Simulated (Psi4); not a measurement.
# BHOF2 (SMILES OB(F)F): HF/3-21G

Aim: the vertical singlet–triplet gap of BHOF2 at HF/3-21G, from 2 runs. 

The calculation is run with Psi4 1.11.

## Step 1: The molecule

The species is BHOF2 (5 atoms), meant as a singlet with charge 0. As SMILES, `OB(F)F`. The coordinates come from a PBE0-D4/def2-TZVP relaxation.

Bond lengths: O1–B2 1.345 Å, B2–F3 1.317 Å, B2–F4 1.327 Å, O1–H5 0.960 Å. Angles: O1–B2–F3 119.5°, O1–B2–F4 122.2°, F3–B2–F4 118.3°, B2–O1–H5 113.5°.

## Step 2: A single-point energy at HF/3-21G

calc.in

```
memory 2.2 GB

molecule {
  0 1
  O      0.038630     1.000750     0.174310
  B      0.105760    -0.342460     0.137210
  F      0.731030    -0.986880     1.100700
  F     -0.439530    -1.051930    -0.843330
  H     -0.435890     1.380520    -0.568880
  symmetry c1
}

set {
  basis         3-21G
  puream        true
  e_convergence 1e-09
  d_convergence 1e-08
  scf_type      pk
}

e_tot, wfn = energy('hf', return_wfn=True)
oeprop(wfn, 'WIBERG_LOWDIN_INDICES', 'MAYER_INDICES', 'LOWDIN_CHARGES')
```

Started as:

```sh
$ psi4 -n 1 calc.in calc.out
```

calc.out:

```text
[...]
  Running in c1 symmetry.
[...]
  Nuclear repulsion =  112.725598717264262
[...]
  Multiplicity = 1
[...]
  Nalpha       = 16
  Nbeta        = 16
[...]
    Number of basis functions: 38
[...]
   @RHF iter   1:  -297.49378922368271   -9.20699e-01   1.23826e-02 ADIIS/DIIS
[...]
   @RHF iter  11:  -297.58040456609967   -2.44427e-12   6.87026e-09 DIIS
[...]
    Orbital Energies [Eh]
    ---------------------
    Doubly Occupied:
       1A    -26.193154     2A    -26.181824     3A    -20.505466
       4A     -7.725338     5A     -1.641373     6A     -1.603615
       7A     -1.407931     8A     -0.815517     9A     -0.779637
      10A     -0.743894    11A     -0.714429    12A     -0.661815
      13A     -0.642689    14A     -0.629972    15A     -0.578522
      16A     -0.552285
[...]
  @RHF Final Energy:  -297.58040456609967
   => Energetics <=
    Nuclear Repulsion Energy =            112.7255987172642619
    One-Electron Energy =                -637.8570840481713731
    Two-Electron Energy =                 227.5510807648074660
    Total Energy =                       -297.5804045660996735
[...]
 Multipole Moments:
 ------------------------------------------------------------------------------------
     Multipole            Electronic (a.u.)      Nuclear  (a.u.)        Total (a.u.)
 ------------------------------------------------------------------------------------
 L = 1.  Multiply by 2.5417464519 to convert [e a0] to [Debye]
 Dipole X            :          0.1444053           -0.5864318           -0.4420265
 Dipole Y            :         -2.2712188            2.8269837            0.5557649
 Dipole Z            :         -0.0116028           -0.6583888           -0.6699916
 Magnitude           :                                                    0.9762944
[...]
```

Run time: 0.94 s. Hardware: 1 thread of AMD EPYC 9B45 (Zen 5), shared host; peak memory 0.18 GiB.

## Step 3: The triplet: energy and forces at UHF/3-21G

bf2ho.xyz

```xyz
5
BF2HO
O      0.038630     1.000750     0.174310
B      0.105760    -0.342460     0.137210
F      0.731030    -0.986880     1.100700
F     -0.439530    -1.051930    -0.843330
H     -0.435890     1.380520    -0.568880
```

job.py

```python
import psi4

psi4.set_memory(2200000000)
psi4.set_num_threads(1)
psi4.core.set_output_file('run.log', False)

with open('bf2ho.xyz') as f:
    atoms = ''.join(f.readlines()[2:])
m = psi4.geometry('0 3\n' + atoms + 'symmetry c1\nno_reorient\nno_com')

options = {'basis': '3-21G', 'reference': 'uhf', 'puream': True, 'e_convergence': 1e-09, 'd_convergence': 1e-08, 'scf_type': 'pk', 'maxiter': 100}
psi4.set_options(options)

e, wfn = psi4.gradient("hf", molecule=m, return_wfn=True)
psi4.oeprop(wfn, "QUADRUPOLE", "MULLIKEN_CHARGES", "LOWDIN_CHARGES")
print('gradient / Eh bohr^-1')
print(e.np.round(6))
print(f'energy = {wfn.energy():.10f} Eh')
```

Started as:

```sh
$ python job.py
```

run.log:

```text
[...]
  Running in c1 symmetry.
[...]
  Nuclear repulsion =  112.725598717264262
[...]
  Multiplicity = 3
[...]
  Nalpha       = 17
  Nbeta        = 15
[...]
    Number of basis functions: 38
[...]
   @UHF iter   1:  -297.15305859769330   -5.79969e-01   1.06454e-02 ADIIS/DIIS
[...]
   @UHF iter  16:  -297.23170469010171   -2.50111e-12   9.52283e-09 DIIS
[...]
   @S^2 Observed:                2.008726753E+00
[...]
  @UHF Final Energy:  -297.23170469010171
   => Energetics <=
    Nuclear Repulsion Energy =            112.7255987172642619
    One-Electron Energy =                -637.6711696891879910
    Two-Electron Energy =                 227.7138662818220212
    Total Energy =                       -297.2317046901017648
  UHF NO Occupations:
  HONO-2 :   15  A 1.9980369
  HONO-1 :   16  A 1.0000000
[...]
  -Total Gradient:
     Atom            X                  Y                   Z
    ------   -----------------  -----------------  -----------------
       1        0.003350412446    -0.202523478602    -0.016777656859
       2       -0.014667668063     0.175055127915    -0.005006418619
       3       -0.042961446176     0.026636628674    -0.068132013516
       4        0.039460196141     0.021495893890     0.067680575638
       5        0.014818505651    -0.020664171878     0.022235513357
[...]
 Multipole Moments:
 ------------------------------------------------------------------------------------
     Multipole            Electronic (a.u.)      Nuclear  (a.u.)        Total (a.u.)
 ------------------------------------------------------------------------------------
 L = 1.  Multiply by 2.5417464519 to convert [e a0] to [Debye]
 Dipole X            :         -6.3061754            5.7172719           -0.5889035
 Dipole Y            :         22.5720487          -20.1729587            2.3990900
 Dipole Z            :         -7.9437224            7.2338338           -0.7098886
 Magnitude           :                                                    2.5702883
 L = 2.  Multiply by 1.3450342976 to convert [e a0^2] to [Debye ang]
 Quadrupole XX       :        -40.1612854           24.3053369          -15.8559485
 Quadrupole XY       :          9.0413452          -10.0180252           -0.9766799
[...]
  Mulliken Charges: (a.u.)
   Center  Symbol    Alpha    Beta     Spin     Total
       1     O     4.63448  3.58379  1.05070 -0.21827
       2     B     2.68892  1.76332  0.92560  0.54777
       3     F     4.72794  4.68120  0.04675 -0.40914
       4     F     4.72875  4.69435  0.03440 -0.42310
       5     H     0.21991  0.27735 -0.05744  0.50274
   Total alpha = 17.00000, Total beta = 15.00000, Total charge = -0.00000
  Lowdin Charges: (a.u.)
   Center  Symbol    Alpha    Beta     Spin     Total
       1     O     4.42139  3.36638  1.05501  0.21224
[...]
```

Standard output:

```text
gradient / Eh bohr^-1
[[ 0.00335  -0.202523 -0.016778]
 [-0.014668  0.175055 -0.005006]
 [-0.042961  0.026637 -0.068132]
 [ 0.03946   0.021496  0.067681]
 [ 0.014819 -0.020664  0.022236]]
energy = -297.2317046901 Eh
```

Wall time 1.1 s (1 thread of AMD EPYC 9B45 (Zen 5), shared host); peak memory 0.18 GiB.

## Step 4: What came out

Level: HF/3-21G.

| quantity | value |
| --- | --- |
| singlet: total energy | -297.58040 Eh |
| singlet: dipole moment | 2.48 D |
| singlet: HOMO energy | -15.03 eV |
| singlet: LUMO energy | 5.94 eV |
| singlet: HOMO–LUMO gap | 20.97 eV |
| triplet: total energy | -297.23170 Eh |
| triplet: dipole moment | 6.53 D |
| triplet: HOMO energy (highest over α and β) | -3.75 eV |
| triplet: LUMO energy (lowest over α and β) | -2.03 eV |
| triplet: ⟨S²⟩ | 2.009 |
| triplet: largest force on an atom | 10.451 eV/Å |
| vertical energy of the triplet above the singlet | 9.489 eV |

What this shows: At this shape the triplet lies 9.49 eV (219 kcal/mol) above the singlet.
